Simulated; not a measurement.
# NbSn2Te3: a closer look at a trial structure, part 3 of 3

Aim: for this structure of NbSn2Te3, see whether it has a gap, which orbitals make up the states near it and how charge is shared, tighten the relaxation and test it by its phonons.

DFT PBE, scalar-relativistic, plane waves, PAW. Earlier steps stand in the parts before.

### Step 4. Phonon dispersion

Input file input.yaml:

```yaml
crystal:
  lattice:
    - [3.7858348426, 0.0, 0.0]
    - [-1.8929174213, 3.2786291482, 0.0]
    - [0.0, 0.0, 14.0984022754]
  atoms:
    - { symbol: Nb, position: [0.0, 0.0, 0.0] }
    - { symbol: Sn, position: [0.3333333333, 0.6666666667, 0.344916549] }
    - { symbol: Sn, position: [0.6666666667, 0.3333333333, 0.655083451] }
    - { symbol: Te, position: [0.3333333333, 0.6666666667, 0.8719338951] }
    - { symbol: Te, position: [0.6666666667, 0.3333333333, 0.1280661049] }
    - { symbol: Te, position: [0.0, 0.0, 0.5] }
basis:
  ecutwfc: 420
kpoints:
  mp_grid: { grid: [12, 12, 4] }
hamiltonian:
  xc: pbe
scf:
  occupations: { method: fermi_dirac, width: 0.15 }
output:
  eigenvalues: true
phonons:
  method: dfpt
  eigenvectors: true
  qmesh: [2, 2, 1]
  temperatures: { t_max: 1000, t_step: 100 }
  qpath:
    path:
      - [[0.0, 0.0, 0.0], [0.5, 0.0, 0.0], [0.33333333, 0.33333333, 0.0], [0.0, 0.0, 0.0], [0.0, 0.0, 0.5], [0.5, 0.0, 0.5], [0.33333333, 0.33333333, 0.5], [0.0, 0.0, 0.5]]
      - [[0.5, 0.0, 0.5], [0.5, 0.0, 0.0]]
      - [[0.33333333, 0.33333333, 0.5], [0.33333333, 0.33333333, 0.0]]
    npoints: 8
```

Started as:

```bash
$ dft run input.yaml --threads 1 --pin off --max-ram 2560MiB --backend cpu --events-out ev --progress --plain --runs-dir out
```

Log:

```text
Warning: RAYON_NUM_THREADS=1 ignored (pool sized by the plan → 1); use --threads N
band count auto-derived: 55 (N_el = 89.0; filled up to band 45; 54 by the electrons, moments and atoms)
Engine: dft, aarch64-unknown-linux-gnu
Pseudopotentials: kind: paw
Pseudopotential: Nb, paw, valence charge 13, recommended cutoff 420 eV (normal), Nb.paw
Pseudopotential: Sn, paw, valence charge 14, recommended cutoff 420 eV (normal), Sn.paw
Pseudopotential: Te, paw, valence charge 16, recommended cutoff 420 eV (normal), Te.paw
Functional definition: PBE
  parameter kappa = 0.804
  parameter beta = 0.06672455060314922
  exchange = pbe_x(kappa = kappa, mu = beta*pi^2/3)
  correlation = pbe_c(beta = beta)
Crystal: 6 atoms, lattice volume = 174.994 Å³
Basis set: ecut = 420 eV, 3431 PW (Γ), exchange–correlation on 54×54×192 points (8 copies of the dense FFT grid, shifted against one another)
Bands: 55, of which v1, the nominal top of the filled ones, is band 45 counted from 1 (44 counted from 0)
Symmetry: 12 space group operations
k-points: 69 of 576
Non-local potential: Nb, projectors of the file, l = 0: 3, l = 1: 2, l = 2: 2, l = 3: 1
Non-local potential: Sn, projectors of the file, l = 0: 2, l = 1: 2, l = 2: 2, l = 3: 2
Non-local potential: Te, projectors of the file, l = 0: 2, l = 1: 2, l = 2: 2, l = 3: 2
PAW form: soft (Blöchl's): semilocal exchange-correlation on the pseudo side does not see the compensation charge
PAW one-centre angular grid: Nb, 590 points (default); XC on 64 Gauss nodes
PAW one-centre angular grid: Sn, 590 points (default); XC on 64 Gauss nodes
PAW one-centre angular grid: Te, 590 points (default); XC on 64 Gauss nodes
Initial density: superposition of atomic densities (neutral atoms: chi_scale 0, normalization atom), corrected by the library's trained network
Initial wavefunctions: pseudopotential atomic-orbital guess
Functional: x = pbe(κ = 0.804, μ = 0.2195149727645171), c = pbe(β = 0.06672455060314922)
SCF iter   1: F=—  HF=-37541.667176 eV  |F-HF|=—  |Δ(HF+E_count)|=         —  Δρ=2.05e-3  dr2=1.26e-2  ethr=1.77e-3  ⟨swp⟩=7.6  Hψ=15131  notcnv=0
preconditioner: auto → Kerker (q_TF=auto, 2.438 Å⁻¹)  [metal: Δε(μ)=0.014 eV  Ē_g=7.376 eV  σ=0.150 eV  W_gap=0.02  n_scr=52 (ndim 8)  ℏωp=15.6 eV  f_vac=0.006  D(μ)=3.15/eV (n_scr^D=8)]
SCF iter   2: F=—  HF=-37541.667519 eV  |F-HF|=—  |Δ(HF+E_count)|=   3.43e-4  Δρ=1.28e-3  dr2=8.11e-3  ethr=1.41e-5  ⟨swp⟩=2.0  Hψ=5956  notcnv=0
SCF iter   3: F=—  HF=-37541.667183 eV  |F-HF|=—  |Δ(HF+E_count)|=   3.36e-4  Δρ=2.71e-4  dr2=1.64e-3  ethr=9.11e-6  ⟨swp⟩=2.0  Hψ=4019  notcnv=0
SCF iter   4: F=—  HF=-37541.667126 eV  |F-HF|=—  |Δ(HF+E_count)|=   5.68e-5  Δρ=1.03e-4  dr2=1.98e-4  ethr=1.84e-6  ⟨swp⟩=1.1  Hψ=3805  notcnv=0
SCF iter   5: F=—  HF=-37541.667118 eV  |F-HF|=—  |Δ(HF+E_count)|=   8.19e-6  Δρ=4.34e-5  dr2=1.88e-5  ethr=2.23e-7  ⟨swp⟩=1.6  Hψ=4145  notcnv=0
SCF iter   6: F=—  HF=-37541.667119 eV  |F-HF|=—  |Δ(HF+E_count)|=   9.85e-7  Δρ=1.88e-5  dr2=3.22e-6  ethr=2.11e-8  ⟨swp⟩=1.9  Hψ=4652  notcnv=0
SCF iter   7: F=—  HF=-37541.667116 eV  |F-HF|=—  |Δ(HF+E_count)|=   2.81e-6  Δρ=7.05e-6  dr2=4.06e-7  ethr=3.62e-9  ⟨swp⟩=2.3  Hψ=5455  notcnv=0
SCF iter   8: F=—  HF=-37541.667116 eV  |F-HF|=—  |Δ(HF+E_count)|=   1.14e-8  Δρ=2.55e-6  dr2=3.44e-8  ethr=4.56e-10  ⟨swp⟩=2.5  Hψ=5849  notcnv=0
SCF iter   9: F=—  HF=-37541.667116 eV  |F-HF|=—  |Δ(HF+E_count)|=   2.57e-9  Δρ=8.31e-7  dr2=2.77e-9  ethr=3.87e-11  ⟨swp⟩=2.0  Hψ=6825  notcnv=0
SCF iter  10: F=—  HF=-37541.667116 eV  |F-HF|=—  |Δ(HF+E_count)|=  5.24e-10  Δρ=2.57e-7  dr2=2.38e-10  ethr=3.11e-12  ⟨swp⟩=2.0  Hψ=6812  notcnv=0
SCF iter  11: F=—  HF=-37541.667116 eV  |F-HF|=—  |Δ(HF+E_count)|=  5.82e-11  Δρ=9.27e-8  dr2=2.90e-11  ethr=1.00e-12  ⟨swp⟩=1.0  Hψ=3798  notcnv=0
SCF iter  12: F=-37541.667116 eV  HF=-37541.667116 eV  |F-HF|=1.46e-11  |Δ(HF+E_count)|=    0.00e0  Δρ=3.71e-8  dr2=4.22e-12  ethr=1.00e-12  ⟨swp⟩=6.4  Hψ=16458  notcnv=0
the search or the solves at the SCF's close seem to have found levels that the self-consistency loop had missed (the run counts 1). By its estimate they hold under 1e-12 electrons; where the run keeps them, the occupations were computed again with them
SCF 1 converged in 12 iterations: F = -37541.667116 eV  dr2 = 4.22e-12
phonons: the bands overlap, so this run is a metal and interpolates without the dipole-dipole term. If the crystal is really an insulator or semiconductor, its LO-TO splitting is missing
NSCF: frozen V_eff on 69 k-points
WARN: eigensolver did not converge (k=6): 1 band(s) unlocked after 20 sweeps at ethr=1.78e-12 eV (storage-precision floor; scheduled 1.00e-12 eV) (lowest unlocked band 54, counted from 0; max residual 4.61e-6 eV among the unlocked bands, 4.61e-6 eV over every band; other slots of this pass that fall short are told together in one closing line; warning suppressed until the next SCF loop or pass starts)
WARN: eigensolver did not converge in 2 slots of this pass, the one above among them; of largest residual over every band (k=28): 1 band(s) unlocked (lowest unlocked band 54, counted from 0; max residual 8.99e-6 eV among the unlocked bands, 8.99e-6 eV over every band); of lowest unlocked band (k=6): band 54
NSCF: frozen V_eff on 164 k-points
DFPT response loops at q = (0, 0, 0) (fractional): preconditioner auto → Kerker (q_TF=auto, 2.438 Å⁻¹) (partly filled bands, converged f_vac=0.005); β = 1.00, the filter's whole step (`scf.mixing.beta` (0.50) is not read by the response loops under this deck's `scf.mixing.preconditioner`; to damp them name `kerker` or `kerker_dos`, under which they read `scf.mixing.beta`, and type it under 1.00, their step now; both keys bind the ground state too); Broyden in place of MSR1
the response loops of the zone centre start from zero, take more passes and end by a threshold: the memory limit or budget leaves too little room for the subspace of the ground state's own states beside the solves, or none could be made (phonons.method)
```

Wall time 59 min (1 thread of Arm Neoverse N1, shared host).

Time ran out before the run ended; nothing from it is used below.

### Step 5. Phonons at the zone centre

input.yaml: that of step 4 with these lines changed.

```diff
@@ -25,9 +25 @@
   eigenvectors: true
-  qmesh: [2, 2, 1]
-  temperatures: { t_max: 1000, t_step: 100 }
-  qpath:
-    path:
-      - [[0.0, 0.0, 0.0], [0.5, 0.0, 0.0], [0.33333333, 0.33333333, 0.0], [0.0, 0.0, 0.0], [0.0, 0.0, 0.5], [0.5, 0.0, 0.5], [0.33333333, 0.33333333, 0.5], [0.0, 0.0, 0.5]]
-      - [[0.5, 0.0, 0.5], [0.5, 0.0, 0.0]]
-      - [[0.33333333, 0.33333333, 0.5], [0.33333333, 0.33333333, 0.0]]
-    npoints: 8
```

Started as:

```bash
$ dft run input.yaml --threads 1 --pin off --max-ram 2560MiB --backend cpu --events-out ev --progress --plain --runs-dir out
```

Log:

```text
Warning: RAYON_NUM_THREADS=1 ignored (pool sized by the plan → 1); use --threads N
band count auto-derived: 55 (N_el = 89.0; filled up to band 45; 54 by the electrons, moments and atoms)
Engine: dft, aarch64-unknown-linux-gnu
Pseudopotentials: kind: paw
Pseudopotential: Nb, paw, valence charge 13, recommended cutoff 420 eV (normal), Nb.paw
Pseudopotential: Sn, paw, valence charge 14, recommended cutoff 420 eV (normal), Sn.paw
Pseudopotential: Te, paw, valence charge 16, recommended cutoff 420 eV (normal), Te.paw
Functional definition: PBE
  parameter kappa = 0.804
  parameter beta = 0.06672455060314922
  exchange = pbe_x(kappa = kappa, mu = beta*pi^2/3)
  correlation = pbe_c(beta = beta)
Crystal: 6 atoms, lattice volume = 174.994 Å³
Basis set: ecut = 420 eV, 3431 PW (Γ), exchange–correlation on 54×54×192 points (8 copies of the dense FFT grid, shifted against one another)
Bands: 55, of which v1, the nominal top of the filled ones, is band 45 counted from 1 (44 counted from 0)
Symmetry: 12 space group operations
k-points: 164 of 576 (irreducible under 2 space group operations, time reversal used)
Non-local potential: Nb, projectors of the file, l = 0: 3, l = 1: 2, l = 2: 2, l = 3: 1
Non-local potential: Sn, projectors of the file, l = 0: 2, l = 1: 2, l = 2: 2, l = 3: 2
Non-local potential: Te, projectors of the file, l = 0: 2, l = 1: 2, l = 2: 2, l = 3: 2
PAW form: soft (Blöchl's): semilocal exchange-correlation on the pseudo side does not see the compensation charge
PAW one-centre angular grid: Nb, 590 points (default); XC on 64 Gauss nodes
PAW one-centre angular grid: Sn, 590 points (default); XC on 64 Gauss nodes
PAW one-centre angular grid: Te, 590 points (default); XC on 64 Gauss nodes
Initial density: superposition of atomic densities (neutral atoms: chi_scale 0, normalization atom), corrected by the library's trained network
Initial wavefunctions: pseudopotential atomic-orbital guess
Functional: x = pbe(κ = 0.804, μ = 0.2195149727645171), c = pbe(β = 0.06672455060314922)
SCF iter   1: F=—  HF=-37541.667190 eV  |F-HF|=—  |Δ(HF+E_count)|=         —  Δρ=2.05e-3  dr2=1.25e-2  ethr=1.77e-3  ⟨swp⟩=7.6  Hψ=35972  notcnv=0
preconditioner: auto → Kerker (q_TF=auto, 2.438 Å⁻¹)  [metal: Δε(μ)=0.014 eV  Ē_g=7.376 eV  σ=0.150 eV  W_gap=0.02  n_scr=52 (ndim 8)  ℏωp=15.6 eV  f_vac=0.006  D(μ)=3.15/eV (n_scr^D=8)]
SCF iter   2: F=—  HF=-37541.667519 eV  |F-HF|=—  |Δ(HF+E_count)|=   3.29e-4  Δρ=1.28e-3  dr2=8.12e-3  ethr=1.41e-5  ⟨swp⟩=2.0  Hψ=14282  notcnv=0
SCF iter   3: F=—  HF=-37541.667183 eV  |F-HF|=—  |Δ(HF+E_count)|=   3.36e-4  Δρ=2.71e-4  dr2=1.64e-3  ethr=9.12e-6  ⟨swp⟩=2.0  Hψ=9493  notcnv=0
SCF iter   4: F=—  HF=-37541.667126 eV  |F-HF|=—  |Δ(HF+E_count)|=   5.75e-5  Δρ=1.03e-4  dr2=1.95e-4  ethr=1.84e-6  ⟨swp⟩=1.1  Hψ=9037  notcnv=0
SCF iter   5: F=—  HF=-37541.667119 eV  |F-HF|=—  |Δ(HF+E_count)|=   7.06e-6  Δρ=4.35e-5  dr2=1.93e-5  ethr=2.19e-7  ⟨swp⟩=1.6  Hψ=10055  notcnv=0
SCF iter   6: F=—  HF=-37541.667117 eV  |F-HF|=—  |Δ(HF+E_count)|=   1.97e-6  Δρ=1.90e-5  dr2=3.34e-6  ethr=2.16e-8  ⟨swp⟩=1.9  Hψ=10731  notcnv=0
SCF iter   7: F=—  HF=-37541.667116 eV  |F-HF|=—  |Δ(HF+E_count)|=   9.79e-7  Δρ=7.05e-6  dr2=4.05e-7  ethr=3.76e-9  ⟨swp⟩=2.2  Hψ=12647  notcnv=0
SCF iter   8: F=—  HF=-37541.667116 eV  |F-HF|=—  |Δ(HF+E_count)|=   1.06e-8  Δρ=2.57e-6  dr2=3.44e-8  ethr=4.56e-10  ⟨swp⟩=2.6  Hψ=14285  notcnv=0
SCF iter   9: F=—  HF=-37541.667116 eV  |F-HF|=—  |Δ(HF+E_count)|=   2.88e-9  Δρ=8.22e-7  dr2=2.71e-9  ethr=3.87e-11  ⟨swp⟩=2.0  Hψ=16217  notcnv=0
SCF iter  10: F=—  HF=-37541.667116 eV  |F-HF|=—  |Δ(HF+E_count)|=  5.82e-10  Δρ=2.56e-7  dr2=2.38e-10  ethr=3.04e-12  ⟨swp⟩=2.0  Hψ=16088  notcnv=0
SCF iter  11: F=—  HF=-37541.667116 eV  |F-HF|=—  |Δ(HF+E_count)|=  6.55e-11  Δρ=9.42e-8  dr2=2.97e-11  ethr=1.00e-12  ⟨swp⟩=1.0  Hψ=9023  notcnv=0
SCF iter  12: F=-37541.667116 eV  HF=-37541.667116 eV  |F-HF|=7.28e-12  |Δ(HF+E_count)|=  7.28e-12  Δρ=3.77e-8  dr2=4.35e-12  ethr=1.00e-12  ⟨swp⟩=6.4  Hψ=39205  notcnv=0
the search or the solves at the SCF's close seem to have found levels that the self-consistency loop had missed (the run counts 2). By its estimate they hold under 1e-12 electrons; where the run keeps them, the occupations were computed again with them
SCF 1 converged in 12 iterations: F = -37541.667116 eV  dr2 = 4.35e-12
DFPT response loops at Γ: preconditioner auto → Kerker (q_TF=auto, 2.438 Å⁻¹) (partly filled bands, converged f_vac=0.005); β = 1.00, the filter's whole step (`scf.mixing.beta` (0.50) is not read by the response loops under this deck's `scf.mixing.preconditioner`; to damp them name `kerker` or `kerker_dos`, under which they read `scf.mixing.beta`, and type it under 1.00, their step now; both keys bind the ground state too); Broyden in place of MSR1
the run's response loops start from zero, take more passes and end by a threshold: the memory limit or budget leaves too little room for the subspace of the ground state's own states beside the solves, or none could be made (phonons.method)
```

Run time: 20 min. Hardware: 1 thread of Arm Neoverse N1, shared host.

It was stopped at the time limit.

### Step 6. Outcome

This closing draws on all 3 parts.

| quantity | value |
| --- | --- |
| gap | none (metal) |
| states at the Fermi level | 3.79 per eV per cell |
| Bader charges | Nb +1.10, Sn +0.38, Te -0.65 to -0.57 e |

What this shows: It comes out metallic. Of the projected weight within 0.25 eV of the Fermi level, the largest part is Nb 4d (46 %) and Sn 5p (30 %). Bader charges reach 1.1 e, so charge transfer in this metal is strong. These runs have no spin-orbit coupling; with Te it would split and shift bands. 
